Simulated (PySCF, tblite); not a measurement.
**C5H10GeN2: geometry, infrared bands and NMR shifts**

Wanted: the infrared bands and NMR shifts of C5H10GeN2 (`C#[C][GeH2][NH]C/C=N/C`), by calculation.

Computed with tblite 0.8.0 and PySCF 2.14.0, with density-fitted response routines of our own, on a single molecule in the gas phase. Atoms count from 0, in the outputs and in this text.

**1. The molecule as given**

18 atoms, charge 0, multiplicity 1; geometry from: force field or distance geometry start.

Bonds of the start (Å): C0–C1 1.20, C1–Ge2 1.91, Ge2–N3 1.81, N3–C4 1.44, C4–C5 1.49, C5–N6 1.27, N6–C7 1.43, C0–H8 1.07, Ge2–H9 1.54, Ge2–H10 1.57, N3–H11 1.05, C4–H12 1.12, C4–H13 1.08, C5–H14 1.07, C7–H15 1.10, C7–H16 1.12, C7–H17 1.12.

**2. Optimising the geometry with GFN2-xTB**

Job settings and geometry (Å):

```
{"job": {"kind": "relax", "xc": "GFN2-xTB", "basis": "xTB"}, "charge": 0, "multiplicity": 1}
C     -3.203300     2.534800     0.946000
C     -2.940800     1.536200     0.329600
Ge    -2.461000    -0.062200    -0.609000
N     -0.669100    -0.314200    -0.664600
C     -0.090100    -1.154000     0.354800
C      1.367200    -1.172000     0.044200
N      1.998000    -0.069900     0.116500
C      3.388200     0.150800    -0.117000
H     -3.456300     3.430800     1.471100
H     -3.307500    -1.200800    -0.015800
H     -2.942300     0.152800    -2.091500
H     -0.209300     0.632000    -0.595300
H     -0.430000    -2.222700     0.290500
H     -0.193000    -0.818500     1.372200
H      1.913200    -2.055100    -0.224600
H      4.014600     0.160400     0.789800
H      3.447400     1.143800    -0.624400
H      3.765300    -0.666100    -0.784100
```

Run with:

```bash
OMP_NUM_THREADS=1 python probes_run.py task.json out
```

This one command runs all jobs of the session in turn.

What it wrote:

```text
step      E/eV     max force
  0    -637.85904    2.596
  1    -638.04854    2.363
  2    -638.13647    1.802
  3    -638.16601    2.146
  4    -638.19786    0.559
  5    -638.20909    0.245
  6    -638.22002    0.251
  7    -638.22645    0.204
  8    -638.23070    0.163
  9    -638.23533    0.180
 10    -638.24019    0.226
 11    -638.24433    0.202
 12    -638.24785    0.193
 13    -638.25111    0.136
 14    -638.25384    0.121
 15    -638.25558    0.100
 16    -638.25665    0.106
 17    -638.25762    0.104
 18    -638.25865    0.084
 19    -638.25965    0.096
 20    -638.26067    0.102
 21    -638.26192    0.094
 22    -638.26350    0.103
 23    -638.26524    0.108
 24    -638.26687    0.113
 25    -638.26856    0.115
 26    -638.27077    0.125
 27    -638.27356    0.144
 28    -638.27621    0.120
 29    -638.27835    0.106
 30    -638.28026    0.122
 31    -638.28240    0.122
 32    -638.28493    0.142
 33    -638.28728    0.125
 34    -638.28909    0.100
 35    -638.29066    0.119
 36    -638.29235    0.120
 37    -638.29375    0.096
 38    -638.29460    0.083
 39    -638.29557    0.075
 40    -638.29666    0.090
 41    -638.29793    0.123
 42    -638.29981    0.131
 43    -638.30186    0.113
 44    -638.30376    0.113
 45    -638.30559    0.111
 46    -638.30788    0.149
 47    -638.31033    0.153
 48    -638.31249    0.160
 49    -638.31423    0.129
 50    -638.31596    0.125
 51    -638.31789    0.147
 52    -638.31986    0.129
 53    -638.32155    0.174
 54    -638.32245    0.147
 55    -638.32459    0.138
 56    -638.32623    0.111
 57    -638.32855    0.129
 58    -638.33056    0.137
 59    -638.33271    0.133
 60    -638.33601    0.211
 61    -638.33874    0.228
 62    -638.34173    0.181
 63    -638.34369    0.136
 64    -638.34583    0.118
 65    -638.34873    0.171
 66    -638.35256    0.239
 67    -638.35641    0.212
 68    -638.35932    0.133
 69    -638.36132    0.108
 70    -638.36336    0.136
 71    -638.36588    0.167
 72    -638.36831    0.147
 73    -638.37020    0.214
 74    -638.37179    0.144
 75    -638.37378    0.170
 76    -638.37688    0.161
 77    -638.37870    0.117
 78    -638.38044    0.119
 79    -638.38173    0.144
 80    -638.38350    0.155
 81    -638.38531    0.093
 82    -638.38684    0.076
 83    -638.38767    0.090
 84    -638.38886    0.112
 85    -638.38994    0.118
 86    -638.39099    0.112
 87    -638.39175    0.061
 88    -638.39231    0.054
 89    -638.39268    0.054
 90    -638.39306    0.063
 91    -638.39346    0.051
 92    -638.39383    0.044
 93    -638.39415    0.044
 94    -638.39447    0.042
 95    -638.39485    0.056
 96    -638.39525    0.045
 97    -638.39560    0.036
 98    -638.39585    0.034
 99    -638.39612    0.046
100    -638.39647    0.048
101    -638.39714    0.054
102    -638.39773    0.054
103    -638.39858    0.064
104    -638.39948    0.069
105    -638.40050    0.067
106    -638.40152    0.101
107    -638.40261    0.097
108    -638.40381    0.105
109    -638.40526    0.091
110    -638.40642    0.102
111    -638.40740    0.080
112    -638.40843    0.091
113    -638.40980    0.117
114    -638.41084    0.085
115    -638.41181    0.062
116    -638.41257    0.061
117    -638.41295    0.053
118    -638.41333    0.045
119    -638.41381    0.062
120    -638.41404    0.048
121    -638.41430    0.036
122    -638.41454    0.026
123    -638.41466    0.026
124    -638.41482    0.032
125    -638.41499    0.028
126    -638.41519    0.030
127    -638.41536    0.038
128    -638.41554    0.031
129    -638.41571    0.026
130    -638.41587    0.028
131    -638.41604    0.030
132    -638.41621    0.030
133    -638.41635    0.040
134    -638.41649    0.032
135    -638.41663    0.052
136    -638.41685    0.051
137    -638.41716    0.057
138    -638.41753    0.055
139    -638.41781    0.069
140    -638.41810    0.046
141    -638.41836    0.037
142    -638.41861    0.034
143    -638.41888    0.039
144    -638.41921    0.057
145    -638.41970    0.082
146    -638.42022    0.075
147    -638.42102    0.066
148    -638.42177    0.056
149    -638.42227    0.040
150    -638.42237    0.052
151    -638.42260    0.027
152    -638.42276    0.028
153    -638.42296    0.043
154    -638.42314    0.048
155    -638.42336    0.036
156    -638.42366    0.034
157    -638.42399    0.055
158    -638.42423    0.050
159    -638.42445    0.038
160    -638.42465    0.043
161    -638.42478    0.033
162    -638.42491    0.024
163    -638.42499    0.024
164    -638.42504    0.016
165    -638.42507    0.016
166    -638.42510    0.016
167    -638.42512    0.013
168    -638.42514    0.012
169    -638.42517    0.013
170    -638.42521    0.014
171    -638.42524    0.010
172    -638.42525    0.006
```

Hardware: 1 thread of Arm Neoverse V2, shared host.

Along the way: (not every step is listed)

```csv
step,energy from step 0 (eV),largest force (eV/Å)
0,0.0000,2.5957
1,-0.1895,2.3628
2,-0.2774,1.8016
3,-0.3070,2.1459
4,-0.3388,0.5593
5,-0.3500,0.2447
6,-0.3610,0.2510
7,-0.3674,0.2038
8,-0.3717,0.1631
23,-0.4062,0.1081
38,-0.4356,0.0832
53,-0.4625,0.1741
68,-0.5003,0.1333
83,-0.5286,0.0904
98,-0.5368,0.0340
113,-0.5508,0.1168
128,-0.5565,0.0306
143,-0.5598,0.0388
158,-0.5652,0.0502
167,-0.5661,0.0130
168,-0.5661,0.0117
169,-0.5661,0.0135
170,-0.5662,0.0137
171,-0.5662,0.0099
172,-0.5662,0.0062
```

Distances of close pairs at the start and the end, largest changes first:

```csv
bond,before (Å),after (Å),change (Å)
Ge2–H10,1.573,1.497,-0.077
N3–H11,1.054,1.011,-0.043
Ge2–H9,1.538,1.500,-0.038
C5–H14,1.072,1.101,+0.029
C4–H12,1.123,1.097,-0.027
C7–H16,1.117,1.091,-0.026
C7–H17,1.120,1.099,-0.021
C4–H13,1.076,1.097,+0.021
```

The end geometry stands in the next job.

**3. Infrared spectrum with GFN2-xTB**

Job settings and geometry (Å):

```
{"job": {"kind": "ir", "xc": "GFN2-xTB", "basis": "xTB"}, "charge": 0, "multiplicity": 1}
C     -3.838537     2.010420     1.175032
C     -3.405956     1.142917     0.462481
Ge    -2.600391    -0.195013    -0.638925
N     -0.803021    -0.053904    -0.800203
C      0.074458    -0.146216     0.353998
C      1.434225    -0.609097    -0.059929
N      2.470350    -0.050220     0.370285
C      3.764290    -0.506894    -0.025720
H     -4.245647     2.761275     1.791485
H     -2.854017    -1.527892    -0.000053
H     -3.150366    -0.095354    -2.027479
H     -0.464832     0.643358    -1.449829
H     -0.353229    -0.893535     1.033144
H      0.172375     0.796573     0.906512
H      1.446589    -1.452176    -0.768038
H      4.306973    -0.807432     0.871539
H      4.299567     0.333602    -0.468869
H      3.738411    -1.344092    -0.737087
```

What it wrote:

```text
mode    cm-1     km/mol
  1      28.8      0.31
  2      43.5      0.27
  3      53.8      2.55
  4     110.8      1.60
  5     156.7      1.72
  6     184.4      0.17
  7     201.4      0.37
  8     206.2     18.07
  9     271.7     17.63
 10     288.8     16.28
 11     348.4     18.65
 12     457.3     96.69
 13     495.4     45.41
 14     512.8     37.57
 15     559.6     98.22
 16     637.6     11.65
 17     669.3     22.33
 18     678.2     82.04
 19     695.8    129.33
 20     722.1    164.53
 21     783.2    176.26
 22     847.0      1.16
 23     957.7     12.47
 24    1033.2     26.42
 25    1079.6     10.70
 26    1093.5     52.03
 27    1117.7     25.76
 28    1133.4      3.33
 29    1173.1     20.75
 30    1268.4     16.13
 31    1319.3     28.47
 32    1350.6     13.80
 33    1390.0      2.00
 34    1451.2      3.11
 35    1458.6      2.35
 36    1473.6     14.83
 37    1764.6     50.90
 38    1979.9    252.62
 39    2036.5    473.58
 40    2180.3     22.46
 41    2819.3    100.10
 42    2882.2     88.30
 43    2893.1     68.43
 44    2914.0     32.49
 45    2986.0     19.82
 46    3002.4     28.34
 47    3341.3      0.17
 48    3400.0      5.28
```

Hardware: 1 thread of Arm Neoverse V2, shared host.

The strongest bands and the atoms that carry them (share of the mass-weighted mode):

```csv
cm⁻¹,km/mol,atoms
457,96.7,"H9 32 %, H10 31 %"
560,98.2,"H11 45 %, N3 22 %"
696,129.3,"H10 46 %, H8 20 %, N3 15 %"
722,164.5,"H9 63 %, H10 15 %"
783,176.3,"H9 50 %, H10 47 %"
1980,252.6,"H9 66 %, H10 33 %"
2036,473.6,"H10 66 %, H9 33 %"
2819,100.1,H14 93 %
```

**4. Shielding tensors: PBE0/pcSseg-1**

Same as in step 3 but for these lines:

```diff
@@ -1,2 +1,2 @@
-{"job": {"kind": "ir", "xc": "GFN2-xTB", "basis": "xTB"}, "charge": 0, "multiplicity": 1}
+{"job": {"kind": "nmr", "xc": "PBE0", "basis": "pcSseg-1"}, "charge": 0, "multiplicity": 1}
 C     -3.838537     2.010420     1.175032
```

Method: GIAO PBE0/pcSseg-1 NMR shielding, non-relativistic, gas phase.

What it wrote:

```text
coarse grid: 68280 points
cycle   1  E = -2381.9714560913  dE =  2.701e-01  |g| = 9.923e-01  |ddm| = 4.045e+00
cycle   2  E = -2381.9183260363  dE =  5.313e-02  |g| = 1.090e+00  |ddm| = 1.423e+00
cycle   3  E = -2382.0707997535  dE = -1.525e-01  |g| = 1.740e-01  |ddm| = 8.507e-01
cycle   4  E = -2382.0756188569  dE = -4.819e-03  |g| = 8.638e-02  |ddm| = 1.578e-01
cycle   5  E = -2382.0770234282  dE = -1.405e-03  |g| = 1.650e-02  |ddm| = 6.678e-02
cycle   6  E = -2382.0770780669  dE = -5.464e-05  |g| = 5.948e-03  |ddm| = 1.792e-02
cycle   7  E = -2382.0770856245  dE = -7.558e-06  |g| = 1.173e-03  |ddm| = 5.717e-03
final grid: 144784 points
cycle   8  E = -2382.0771243147  dE =  7.529e-07  |g| = 2.128e-03  |ddm| = 2.864e-03
cycle   9  E = -2382.0771201424  dE =  4.172e-06  |g| = 4.595e-03  |ddm| = 4.462e-03
cycle  10  E = -2382.0771254016  dE = -5.259e-06  |g| = 3.417e-04  |ddm| = 3.065e-03
cycle  11  E = -2382.0771254259  dE = -2.426e-08  |g| = 5.159e-05  |ddm| = 2.628e-04
cycle  12  E = -2382.0771254265  dE = -5.662e-10  |g| = 1.343e-05  |ddm| = 4.583e-05
converged SCF energy = -2382.0771254265

GIAO shielding tensors (ppm)
atom      isotropic    diamagn.    paramagn.     s11        s22        s33       span
  0 C       84.796     259.493    -174.697     -0.974      3.867    251.497    252.472
  1 C       98.438     269.307    -170.869     -1.974      4.971    292.318    294.293
  2 Ge    1452.616    2753.296   -1300.680   1343.537   1412.672   1601.638    258.101
  3 N      240.650     325.233     -84.583    211.971    249.292    260.687     48.716
  4 C      131.223     246.685    -115.462    112.987    128.823    151.860     38.873
  5 C       16.716     255.625    -238.910    -78.656     40.997     87.806    166.461
  6 N     -107.704     327.441    -435.145   -465.780   -114.085    256.753    722.534
  7 C      136.106     245.526    -109.420    109.638    120.059    178.621     68.983
  8 H       29.869      33.255      -3.386     24.545     24.802     40.261     15.716
  9 H       27.100      27.701      -0.601     20.038     22.907     38.355     18.316
 10 H       27.026      26.715       0.310     19.959     22.317     38.801     18.842
 11 H       31.632      35.160      -3.528     22.591     30.248     42.058     19.467
 12 H       28.330      32.363      -4.033     23.889     28.398     32.704      8.815
 13 H       27.751      33.422      -5.671     22.493     27.349     33.411     10.917
 14 H       23.868      32.736      -8.868     21.687     24.220     25.696      4.009
 15 H       27.848      26.904       0.943     24.891     26.430     32.222      7.331
 16 H       27.774      27.620       0.154     24.908     26.529     31.885      6.976
 17 H       28.641      28.168       0.473     26.558     27.292     32.073      5.516
```

Run time: 47 s. Hardware: 1 thread of Arm Neoverse V2, shared host; peak memory 1 GiB.

Shifts follow as δ = σ(reference) − σ, with reference shieldings (ppm) from runs at the same level and on the same kind of geometry: 1H TMS 31.72, 13C TMS 186.9, 15N NH3 267.7, 73Ge GeMe4 1331. The references are single molecules in the gas phase, so shifts against H2O, NH3, PH3, H3PO4 or CFCl3 are not on the usual liquid scales and can be off by tens of ppm. Atoms listed in one row are averaged.

```
        atoms                              environment  σ (ppm)  δ (ppm)
           C5                               C=N carbon     16.7    170.2
           C0                   terminal alkyne carbon     84.8    102.1
           C1                            alkyne carbon     98.4     88.5
           C4                      sp3 CH2 bonded to N    131.2     55.7
           C7                methyl carbon bonded to N    136.1     50.8
          H14                 hydrogen on a C=N carbon    23.87     7.85
      H9, H10   hydrogen on a germanium bonded to C, N    27.06     4.65
     H12, H13       hydrogen on an sp3 CH2 bonded to N    28.04     3.68
H15, H16, H17  hydrogen on a methyl carbon bonded to N    28.09     3.63
           H8     hydrogen on a terminal alkyne carbon    29.87     1.85
          H11   hydrogen on a nitrogen bonded to C, Ge    31.63     0.08
          Ge2            germanium bonded to C, N, 2 H     1453     -122
           N6                           imine nitrogen   -107.7    375.4
           N3              nitrogen bonded to C, Ge, H    240.7     27.1
```

Charges from the same density, by scheme (e):

| atoms | Mulliken | IAO | Hirshfeld | ESP fit |
| --- | --- | --- | --- | --- |
| C0 | -0.30 | -0.20 | -0.10 | -0.35 |
| C1 | -0.17 | -0.32 | -0.17 | -0.15 |
| Ge2 | 0.75 | 0.80 | 0.40 | 0.50 |
| N3 | -0.76 | -0.64 | -0.25 | -0.79 |
| C4 | 0.05 | -0.16 | -0.03 | 0.08 |
| C5 | 0.03 | 0.02 | 0.04 | 0.33 |
| N6 | -0.41 | -0.27 | -0.15 | -0.53 |
| C7 | -0.10 | -0.30 | -0.07 | -0.02 |

Mayer bond orders: C0–C1 2.70, C1–Ge2 0.75, Ge2–N3 0.93, N3–C4 0.92, C4–C5 1.01, C5–N6 1.93, N6–C7 0.99.

**5. Results**

| quantity | value |
| --- | --- |
| strongest single infrared mode (GFN2-xTB) | 2036 cm⁻¹, 474 km/mol |
| zero-point energy (GFN2-xTB) | 83.6 kcal/mol |
| 13C shifts against TMS (PBE0/pcSseg-1) | 170.2, 102.1, 88.5, 55.7, 50.8 ppm |
| 1H shifts against TMS (PBE0/pcSseg-1, means over atoms taken as alike) | 7.85, 4.65, 3.68, 3.63, 1.85, 0.08 ppm |
| 73Ge shifts against GeMe4 (PBE0/pcSseg-1) | -122 ppm |
| 15N shifts against NH3 (PBE0/pcSseg-1) | 375.4, 27.1 ppm |

The optimisation took 172 steps and gained 0.566 eV; among the close pairs (by a distance rule), Ge2–H10 changed most, from 1.573 to 1.497 Å. No mode is imaginary among the 48: a minimum at this level. The strongest single mode, at 2036 cm⁻¹, moves mainly H10 and H9. GFN2-xTB is a fitted tight-binding method: band positions and strengths are rough. Its intensities can rank the bands wrongly. At PBE0/pcSseg-1: The widest tensor belongs to N6: span 723 ppm, with a paramagnetic part of -435 ppm. Spin-orbit coupling is left out, which matters for shieldings and couplings at and beside the heavy atoms.
